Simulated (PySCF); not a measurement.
# C₆H₆F+: a tour of settings

Which settings matter for C₆H₆F+ (`C#C/C(F)=C/[CH+]C`)?

Computed with PySCF 2.14.0, with density-fitted response routines of our own, on a single molecule in the gas phase. Atoms are numbered from 0 throughout.

## 1. Starting geometry

13 atoms, charge 1, multiplicity 1; geometry from: GFN2-xTB.

Bonds of the start (Å): C0–C1 1.21, C1–C2 1.39, C2–F3 1.31, C2–C4 1.39, C4–C5 1.38, C5–C6 1.44, C0–H7 1.06, C4–H8 1.08, C5–H9 1.09, C6–H10 1.09, C6–H11 1.10, C6–H12 1.10.

## 2. Shielding tensors: PBE0/pcSseg-1

What the job is given:

```
{"job": {"kind": "nmr", "xc": "PBE0", "basis": "pcSseg-1"}, "charge": 1, "multiplicity": 1}
C     -3.539258     0.445763     0.620643
C     -2.451780    -0.005327     0.346091
C     -1.218075    -0.570711     0.026271
F     -1.195231    -1.865400    -0.153384
C     -0.045555     0.166061    -0.105591
C      1.160748    -0.419187    -0.424928
C      2.401598     0.302197    -0.573688
H     -4.482104     0.856608     0.862220
H     -0.114426     1.233897     0.053326
H      1.190460    -1.494617    -0.577370
H      2.308544     1.372246    -0.409447
H      3.156533    -0.123807     0.098203
H      2.824158     0.102764    -1.565993
```

With the program's defaults for keys left out, this is: GIAO PBE0/pcSseg-1 NMR shielding, non-relativistic, gas phase.

Launch:

```console
$ OMP_NUM_THREADS=1 python probes_run.py task.json out
```

This one command runs all jobs of the session in turn.

Log:

```text
coarse grid: 11328 points
cycle   1  E = -331.1633677773  dE =  1.342e+00  |g| = 5.859e-01  |ddm| = 3.402e+00
cycle   2  E = -331.0555365290  dE =  1.078e-01  |g| = 9.326e-01  |ddm| = 1.194e+00
cycle   3  E = -331.2279053687  dE = -1.724e-01  |g| = 1.894e-01  |ddm| = 7.171e-01
cycle   4  E = -331.2358204335  dE = -7.915e-03  |g| = 7.558e-02  |ddm| = 1.642e-01
cycle   5  E = -331.2371665445  dE = -1.346e-03  |g| = 1.743e-02  |ddm| = 5.272e-02
cycle   6  E = -331.2372225101  dE = -5.597e-05  |g| = 5.414e-03  |ddm| = 1.740e-02
cycle   7  E = -331.2372298298  dE = -7.320e-06  |g| = 1.449e-03  |ddm| = 5.501e-03
final grid: 111088 points
cycle   8  E = -331.2859805290  dE = -3.325e-05  |g| = 5.350e-03  |ddm| = 5.278e-02
cycle   9  E = -331.2859791978  dE =  1.331e-06  |g| = 6.274e-03  |ddm| = 1.095e-02
cycle  10  E = -331.2859875414  dE = -8.344e-06  |g| = 1.711e-03  |ddm| = 5.872e-03
cycle  11  E = -331.2859881124  dE = -5.710e-07  |g| = 4.381e-04  |ddm| = 1.418e-03
cycle  12  E = -331.2859881551  dE = -4.274e-08  |g| = 1.775e-04  |ddm| = 3.940e-04
cycle  13  E = -331.2859881619  dE = -6.812e-09  |g| = 3.172e-05  |ddm| = 1.290e-04
cycle  14  E = -331.2859881622  dE = -2.216e-10  |g| = 1.344e-05  |ddm| = 3.780e-05
converged SCF energy = -331.2859881622

GIAO shielding tensors (ppm)
atom      isotropic    diamagn.    paramagn.     s11        s22        s33       span
  0 C       35.625     255.491    -219.866    -15.699     15.273    107.300    123.000
  1 C      100.569     250.110    -149.541     12.248     19.231    270.228    257.980
  2 C        2.582     248.803    -246.221    -90.356     13.035     85.066    175.422
  3 F      130.398     472.343    -341.945    -98.466     91.725    397.936    496.402
  4 C       50.699     259.596    -208.896    -49.992     61.829    140.261    190.253
  5 C      -36.991     257.490    -294.482   -167.557   -114.735    171.318    338.875
  6 C      150.775     248.993     -98.218    117.995    167.041    167.289     49.295
  7 H       25.190      31.411      -6.221     23.238     23.650     28.683      5.445
  8 H       24.185      32.133      -7.948     21.093     22.508     28.954      7.861
  9 H       21.655      30.958      -9.303     15.809     21.408     27.748     11.940
 10 H       28.400      28.512      -0.112     24.538     28.082     32.582      8.044
 11 H       27.881      25.373       2.508     24.611     25.463     33.570      8.959
 12 H       27.883      24.987       2.896     24.614     25.463     33.571      8.957
```

Wall time 16 s (1 thread of Arm Neoverse V1, shared host); peak memory 0.71 GiB.

Shifts follow as δ = σ(reference) − σ, with reference shieldings (ppm) from runs at the same level and on the same kind of geometry: 1H TMS 31.72, 13C TMS 186.9, 19F CFCl3 170.9. The references are single molecules in the gas phase, so shifts against H2O, NH3, PH3, H3PO4 or CFCl3 are not on the usual liquid scales and can be off by tens of ppm. Atoms listed in one row are averaged.

```csv
atoms,environment,σ (ppm),δ (ppm)
C5,carbocation centre,-37.0,223.9
C2,fully substituted alkene carbon bonded to F,2.6,184.3
C0,terminal alkyne carbon,35.6,151.3
C4,alkene CH,50.7,136.2
C1,alkyne carbon,100.6,86.4
C6,methyl carbon,150.8,36.2
H9,hydrogen on a carbocation centre,21.66,10.06
H8,hydrogen on an alkene CH,24.18,7.53
H7,hydrogen on a terminal alkyne carbon,25.19,6.53
"H10, H11, H12",hydrogen on a methyl carbon,28.05,3.66
F3,vinylic fluorine,130.4,40.5
```

The run also stored atomic charges by several schemes (e):

```
atoms  Mulliken    IAO  Hirshfeld  ESP fit
   C0     -0.13   0.02       0.09    -0.06
   C1      0.30  -0.06      -0.01    -0.15
   C2      0.39   0.46       0.23     0.61
   F3     -0.16  -0.16       0.03    -0.10
   C4     -0.18  -0.20      -0.03    -0.47
   C5     -0.09   0.09       0.13     0.35
   C6     -0.20  -0.44      -0.07    -0.49
```

Mayer bond orders: C0–C1 2.15, C1–C2 1.09, C2–F3 1.07, C2–C4 1.32, C4–C5 1.47, C5–C6 1.15.

## 3. Ultraviolet spectrum: PBE0/def2-SVPD

Same as in step 2 but for these lines:

```diff
@@ -1,2 +1,2 @@
-{"job": {"kind": "nmr", "xc": "PBE0", "basis": "pcSseg-1"}, "charge": 1, "multiplicity": 1}
+{"job": {"kind": "uv", "xc": "PBE0", "basis": "def2-SVPD", "nstates": 6, "ntriplets": 2}, "charge": 1, "multiplicity": 1}
 C     -3.539258     0.445763     0.620643
```

With the program's defaults for keys left out, this is: TDDFT PBE0/def2-SVPD, vertical, gas phase, core orbitals frozen in the response.

Log:

```text
coarse grid: 11328 points
cycle   1  E = -330.9732020142  dE =  1.285e+00  |g| = 5.618e-01  |ddm| = 1.119e+01
cycle   2  E = -330.8717476681  dE =  1.015e-01  |g| = 8.863e-01  |ddm| = 2.910e+00
cycle   3  E = -331.0348560306  dE = -1.631e-01  |g| = 1.900e-01  |ddm| = 1.743e+00
cycle   4  E = -331.0432088088  dE = -8.353e-03  |g| = 7.028e-02  |ddm| = 3.612e-01
cycle   5  E = -331.0443899920  dE = -1.181e-03  |g| = 1.663e-02  |ddm| = 1.213e-01
cycle   6  E = -331.0444426484  dE = -5.266e-05  |g| = 5.563e-03  |ddm| = 3.246e-02
cycle   7  E = -331.0444508574  dE = -8.209e-06  |g| = 1.452e-03  |ddm| = 1.423e-02
final grid: 111088 points
cycle   8  E = -331.0930998013  dE = -3.051e-05  |g| = 5.302e-03  |ddm| = 1.370e-01
cycle   9  E = -331.0930976111  dE =  2.190e-06  |g| = 6.443e-03  |ddm| = 2.891e-02
cycle  10  E = -331.0931069010  dE = -9.290e-06  |g| = 1.663e-03  |ddm| = 1.219e-02
cycle  11  E = -331.0931075083  dE = -6.073e-07  |g| = 4.392e-04  |ddm| = 2.947e-03
cycle  12  E = -331.0931075541  dE = -4.580e-08  |g| = 1.382e-04  |ddm| = 8.360e-04
cycle  13  E = -331.0931075583  dE = -4.159e-09  |g| = 3.685e-05  |ddm| = 2.926e-04
cycle  14  E = -331.0931075586  dE = -3.331e-10  |g| = 1.453e-05  |ddm| = 9.854e-05
converged SCF energy = -331.0931075586

Static polarisability (au): isotropic 82.453, principal 40.738 54.722 151.900

Singlet excitations
state   eV       nm        f      main configurations
  1   3.4312    361.3   0.00000   H-1->L 0.99
  2   4.2949    288.7   0.66262   H->L 0.95
  3   5.2656    235.5   0.00130   H-3->L 0.96
  4   5.4772    226.4   0.06377   H-2->L 0.93
  5   5.8773    211.0   0.00051   H-4->L 0.94
  6   6.6900    185.3   0.00018   H->L+2 0.90

Triplet excitations (Tamm-Dancoff, eV): 2.2933 3.1616
```

Run time: 22 s. Hardware: 1 thread of Arm Neoverse V1, shared host; peak memory 0.8 GiB.

The orbitals next to the gap, with their largest atomic shares:

```csv
orbital,eV,atoms
HOMO−3,-15.68,"C6 33 %, H10 20 %, C5 18 %"
HOMO−2,-15.12,"C1 26 %, C2 18 %, C0 17 %"
HOMO−1,-14.02,"C1 44 %, C0 43 %, C2 4 %"
HOMO,-13.45,"C4 24 %, C0 19 %, C1 18 %"
LUMO,-8.99,"C2 25 %, C5 24 %, C0 16 %"
LUMO+1,-5.06,"C4 27 %, C5 24 %, C0 13 %"
LUMO+2,-4.99,"C0 36 %, C1 30 %, C2 11 %"
```

With each of the 6 states as a Gaussian band of 0.4 eV half-width at 1/e, the curve within the window shown has maxima at 288 nm (ε 27,000), 226 nm (ε 2,600) L/(mol cm). Beyond the last state computed it falls off for lack of states. The curve at chosen wavelengths:

```
 nm  ε (L/mol/cm)
177             4
187             8
198            73
208           661
219          2170
229          2564
239          1737
250          2295
260          6986
271         16807
281         24827
291         26566
302         21178
312         13820
323          7116
333          3378
343          1439
354           510
364           185
375            57
385            19
395             6
406             2
416             1
427             0
437             0
```

Further results of this job:

| property | computed |
| --- | --- |
| polarisability (Å³) | 12.22 |
| HOMO–LUMO gap (eV) | 4.46 |
| −ε(HOMO) (eV) | 13.45 |

## 4. Shielding tensors: HF/cc-pVDZ

Same as in step 3 but for these lines:

```diff
@@ -1,2 +1,2 @@
-{"job": {"kind": "uv", "xc": "PBE0", "basis": "def2-SVPD", "nstates": 6, "ntriplets": 2}, "charge": 1, "multiplicity": 1}
+{"job": {"kind": "nmr", "xc": "HF", "basis": "cc-pVDZ", "pop": false, "scf": {"damp": 0.1, "conv": 1e-11}}, "charge": 1, "multiplicity": 1}
 C     -3.539258     0.445763     0.620643
```

Level: GIAO HF/cc-pVDZ NMR shielding, non-relativistic, gas phase.

Log:

```text
damping 0.10 in the first 6 cycles
final grid: 111088 points
cycle   1  E = -329.6355514484  dE =  2.066e+00  |g| = 7.517e-01  |ddm| = 6.324e+00
cycle   2  E = -329.7746224732  dE = -1.391e-01  |g| = 3.340e-01  |ddm| = 1.768e+00
cycle   3  E = -329.7943199504  dE = -1.970e-02  |g| = 2.006e-01  |ddm| = 7.749e-01
cycle   4  E = -329.7998785710  dE = -5.559e-03  |g| = 1.315e-01  |ddm| = 4.331e-01
cycle   5  E = -329.8020559271  dE = -2.177e-03  |g| = 9.045e-02  |ddm| = 2.866e-01
cycle   6  E = -329.8024952150  dE = -4.393e-04  |g| = 8.013e-02  |ddm| = 2.189e-01
cycle   7  E = -329.8027954824  dE = -3.003e-04  |g| = 7.164e-02  |ddm| = 1.961e-01
cycle   8  E = -329.8040116434  dE = -1.216e-03  |g| = 2.375e-03  |ddm| = 9.289e-02
cycle   9  E = -329.8040157824  dE = -4.139e-06  |g| = 1.437e-03  |ddm| = 5.394e-03
cycle  10  E = -329.8040182678  dE = -2.485e-06  |g| = 4.596e-04  |ddm| = 5.563e-03
cycle  11  E = -329.8040186619  dE = -3.941e-07  |g| = 2.194e-04  |ddm| = 1.957e-03
cycle  12  E = -329.8040187725  dE = -1.106e-07  |g| = 1.005e-04  |ddm| = 1.232e-03
cycle  13  E = -329.8040187884  dE = -1.596e-08  |g| = 2.525e-05  |ddm| = 5.530e-04
cycle  14  E = -329.8040187896  dE = -1.153e-09  |g| = 1.014e-05  |ddm| = 1.544e-04
cycle  15  E = -329.8040187897  dE = -8.220e-11  |g| = 3.752e-06  |ddm| = 4.038e-05
cycle  16  E = -329.8040187897  dE = -1.853e-11  |g| = 1.640e-06  |ddm| = 1.954e-05
cycle  17  E = -329.8040187897  dE = -3.638e-12  |g| = 5.489e-07  |ddm| = 6.667e-06
converged SCF energy = -329.8040187897

GIAO shielding tensors (ppm)
atom      isotropic    diamagn.    paramagn.     s11        s22        s33       span
  0 C       59.167     265.515    -206.348     15.376     51.291    110.835     95.459
  1 C      146.170     245.768     -99.598     50.308     55.609    332.592    282.284
  2 C       14.122     246.953    -232.831   -107.502     35.969    113.899    221.400
  3 F      219.503     473.478    -253.975     -1.039    223.118    436.428    437.467
  4 C       83.117     257.746    -174.629    -17.389    101.705    165.035    182.424
  5 C      -21.876     254.884    -276.760   -168.186    -87.824    190.383    358.569
  6 C      178.650     244.272     -65.622    153.517    186.469    195.964     42.446
  7 H       25.350      31.266      -5.916     23.432     23.838     28.781      5.349
  8 H       24.979      32.830      -7.851     22.346     22.411     30.181      7.836
  9 H       21.656      31.370      -9.714     15.177     21.469     28.321     13.144
 10 H       29.086      29.093      -0.008     24.730     28.892     33.635      8.906
 11 H       28.788      26.015       2.773     25.264     26.294     34.806      9.543
 12 H       28.790      25.608       3.182     25.268     26.294     34.807      9.539
```

It took 4.8 s on 1 thread of Arm Neoverse V1, shared host; peak memory 0.67 GiB.

Key values: δ C5 226.6, C2 190.6, C0 145.5, C4 121.6, H9 10.59, H8 7.26 ppm.

## 5. J couplings: PBE0/IGLO-II

Same as in step 4 but for these lines:

```diff
@@ -1,2 +1,2 @@
-{"job": {"kind": "nmr", "xc": "HF", "basis": "cc-pVDZ", "pop": false, "scf": {"damp": 0.1, "conv": 1e-11}}, "charge": 1, "multiplicity": 1}
+{"job": {"kind": "j", "xc": "PBE0", "basis": "IGLO-II"}, "charge": 1, "multiplicity": 1}
 C     -3.539258     0.445763     0.620643
```

Method: PBE0/IGLO-II indirect spin-spin coupling, non-relativistic, gas phase.

Log:

```text
coarse grid: 11328 points
cycle   1  E = -331.3401421346  dE =  1.341e+00  |g| = 6.092e-01  |ddm| = 3.005e+00
cycle   2  E = -331.2297619185  dE =  1.104e-01  |g| = 9.617e-01  |ddm| = 8.909e-01
cycle   3  E = -331.4066488552  dE = -1.769e-01  |g| = 1.930e-01  |ddm| = 5.698e-01
cycle   4  E = -331.4141883866  dE = -7.540e-03  |g| = 9.002e-02  |ddm| = 1.466e-01
cycle   5  E = -331.4161045613  dE = -1.916e-03  |g| = 1.916e-02  |ddm| = 5.266e-02
cycle   6  E = -331.4161696594  dE = -6.510e-05  |g| = 5.746e-03  |ddm| = 1.446e-02
cycle   7  E = -331.4161774502  dE = -7.791e-06  |g| = 1.417e-03  |ddm| = 4.563e-03
final grid: 111088 points
cycle   8  E = -331.4106112646  dE = -7.233e-05  |g| = 5.220e-03  |ddm| = 2.093e-02
cycle   9  E = -331.4106100582  dE =  1.206e-06  |g| = 5.766e-03  |ddm| = 6.907e-03
cycle  10  E = -331.4106169566  dE = -6.898e-06  |g| = 2.053e-03  |ddm| = 4.244e-03
cycle  11  E = -331.4106178752  dE = -9.186e-07  |g| = 5.469e-04  |ddm| = 1.410e-03
cycle  12  E = -331.4106179362  dE = -6.094e-08  |g| = 2.579e-04  |ddm| = 4.067e-04
cycle  13  E = -331.4106179490  dE = -1.286e-08  |g| = 3.376e-05  |ddm| = 1.408e-04
cycle  14  E = -331.4106179492  dE = -2.235e-10  |g| = 1.558e-05  |ddm| = 3.315e-05
converged SCF energy = -331.4106179492

Indirect spin-spin couplings (Hz)
  i      j    bonds     total        FC       PSO       DSO        SD
  0 C    1 C    1    197.217   190.826     6.292     0.100         -
  0 C    2 C    2     18.803    16.599     2.323    -0.119         -
  0 C    3 F    3     -2.720    10.399   -11.064    -0.346    -1.709
  0 C    4 C    3      1.839     1.899     0.010    -0.070         -
  0 C    5 C    4      1.641     1.710    -0.001    -0.069         -
  0 C    6 C    5     -0.438    -0.511     0.118    -0.045         -
  0 C    7 H    1    269.790   272.937    -3.478     0.332         -
  0 C    9 H    5     -1.124    -1.086     0.238    -0.276         -
  0 C   11 H    6      3.161     3.162     0.177    -0.178         -
  0 C   12 H    6      3.162     3.163     0.176    -0.178         -
  1 C    2 C    1    121.581   125.500    -4.218     0.300         -
  1 C    3 F    2     23.897    31.625    -9.296    -0.104     1.673
  1 C    4 C    2     10.964    10.995    -0.035     0.005         -
  1 C    5 C    3      2.206     1.865     0.406    -0.065         -
  1 C    6 C    4      1.118     1.084     0.079    -0.045         -
  1 C    7 H    2     47.592    43.523     5.208    -1.139         -
  1 C    8 H    3      1.908     1.900    -0.140     0.148         -
  1 C    9 H    4      1.088     1.031     0.330    -0.272         -
  1 C   11 H    5     -4.325    -4.318     0.177    -0.184         -
  1 C   12 H    5     -4.331    -4.324     0.177    -0.183         -
  2 C    3 F    1   -430.796  -353.676   -69.876     0.845    -8.089
  2 C    4 C    1     71.833    77.859    -6.323     0.298         -
  2 C    5 C    2      1.435     0.016     1.413     0.005         -
  2 C    6 C    3      5.363     4.812     0.610    -0.058         -
  2 C    7 H    3      5.125     5.017     0.537    -0.430         -
  2 C    8 H    2      9.886    10.991    -0.997    -0.107         -
  2 C    9 H    3      5.073     5.156    -0.147     0.064         -
  2 C   11 H    4      2.646     2.654     0.211    -0.219         -
  2 C   12 H    4      2.646     2.654     0.211    -0.219         -
  3 F    4 C    2     -0.792    18.046   -20.218    -0.186     1.566
  3 F    5 C    3     18.499     6.016     1.681     0.038    10.763
  3 F    6 C    4     -0.811    -1.395    -0.052    -0.211     0.847
  3 F    7 H    4    -12.576    -8.530    -2.627    -1.275    -0.143
  3 F    8 H    3     17.717    22.993    -3.156    -2.286     0.166
  3 F    9 H    4     -1.069    -0.728    -1.216     1.251    -0.375
  3 F   10 H    5      0.400     1.027     0.726    -0.984    -0.368
  3 F   11 H    5      5.636     5.998     0.382    -0.640    -0.103
  3 F   12 H    5      5.652     6.006     0.382    -0.640    -0.097
  4 C    5 C    1     57.955    65.314    -7.571     0.211         -
  4 C    6 C    2      2.813     3.245    -0.403    -0.029         -
  4 C    7 H    4     -0.865    -0.736     0.140    -0.269         -
  4 C    8 H    1    164.394   163.619    -0.191     0.966         -
  4 C    9 H    2     -0.176     1.151    -1.028    -0.298         -
  4 C   10 H    3      7.542     7.825    -0.374     0.091         -
  4 C   11 H    3      4.496     4.600     0.228    -0.331         -
  4 C   12 H    3      4.492     4.596     0.227    -0.331         -
  5 C    6 C    1     39.201    43.482    -4.446     0.164         -
  5 C    7 H    5     -1.465    -1.466     0.234    -0.234         -
  5 C    8 H    2     -1.999    -0.442    -1.183    -0.375         -
  5 C    9 H    1    151.093   151.891    -1.589     0.792         -
  5 C   10 H    2     -6.436    -5.389    -0.751    -0.296         -
  5 C   11 H    2     -7.742    -7.361    -0.171    -0.209         -
  5 C   12 H    2     -7.768    -7.389    -0.171    -0.208         -
  6 C    7 H    6      0.679     0.670     0.168    -0.160         -
  6 C    8 H    3      5.002     5.210    -0.183    -0.024         -
  6 C    9 H    2      0.668     1.300    -0.271    -0.362         -
  6 C   10 H    1    130.547   129.267     0.648     0.631         -
  6 C   11 H    1    118.493   116.893     0.975     0.625         -
  6 C   12 H    1    118.392   116.791     0.976     0.625         -
  7 H    8 H    5     -0.216    -0.077     0.559    -0.698         -
  7 H    9 H    6      1.082     1.211     0.808    -0.938         -
  7 H   11 H    7     -3.533    -3.454     0.549    -0.628         -
  7 H   12 H    7     -3.538    -3.459     0.549    -0.628         -
  8 H    9 H    3     12.513    13.017     2.527    -3.031         -
  8 H   10 H    4     -0.341    -0.419    -1.427     1.504         -
  8 H   11 H    4     -1.508    -1.371     1.064    -1.200         -
  8 H   12 H    4     -1.513    -1.377     1.062    -1.199         -
  9 H   10 H    3     13.654    14.014     2.631    -2.991         -
  9 H   11 H    3      4.980     5.099     0.506    -0.625         -
  9 H   12 H    3      4.978     5.097     0.505    -0.623         -
 10 H   11 H    2    -12.520   -12.414     2.768    -2.875         -
 10 H   12 H    2    -12.528   -12.422     2.767    -2.874         -
 11 H   12 H    2    -34.778   -34.715     2.178    -2.241         -
```

It took 26 s on 1 thread of Arm Neoverse V1, shared host; peak memory 0.82 GiB.

The run ended normally, but its values are not to be used for the molecule: the state lies near a triplet instability (lowest triplet Hessian root 0.049 Eh), which can inflate the couplings, so they are set aside. Its HOMO lies at -13.41 eV, against -13.47 eV in step 2 (PBE0/pcSseg-1), a different level, so the two don't compare directly.

[end of part 1 of 2]
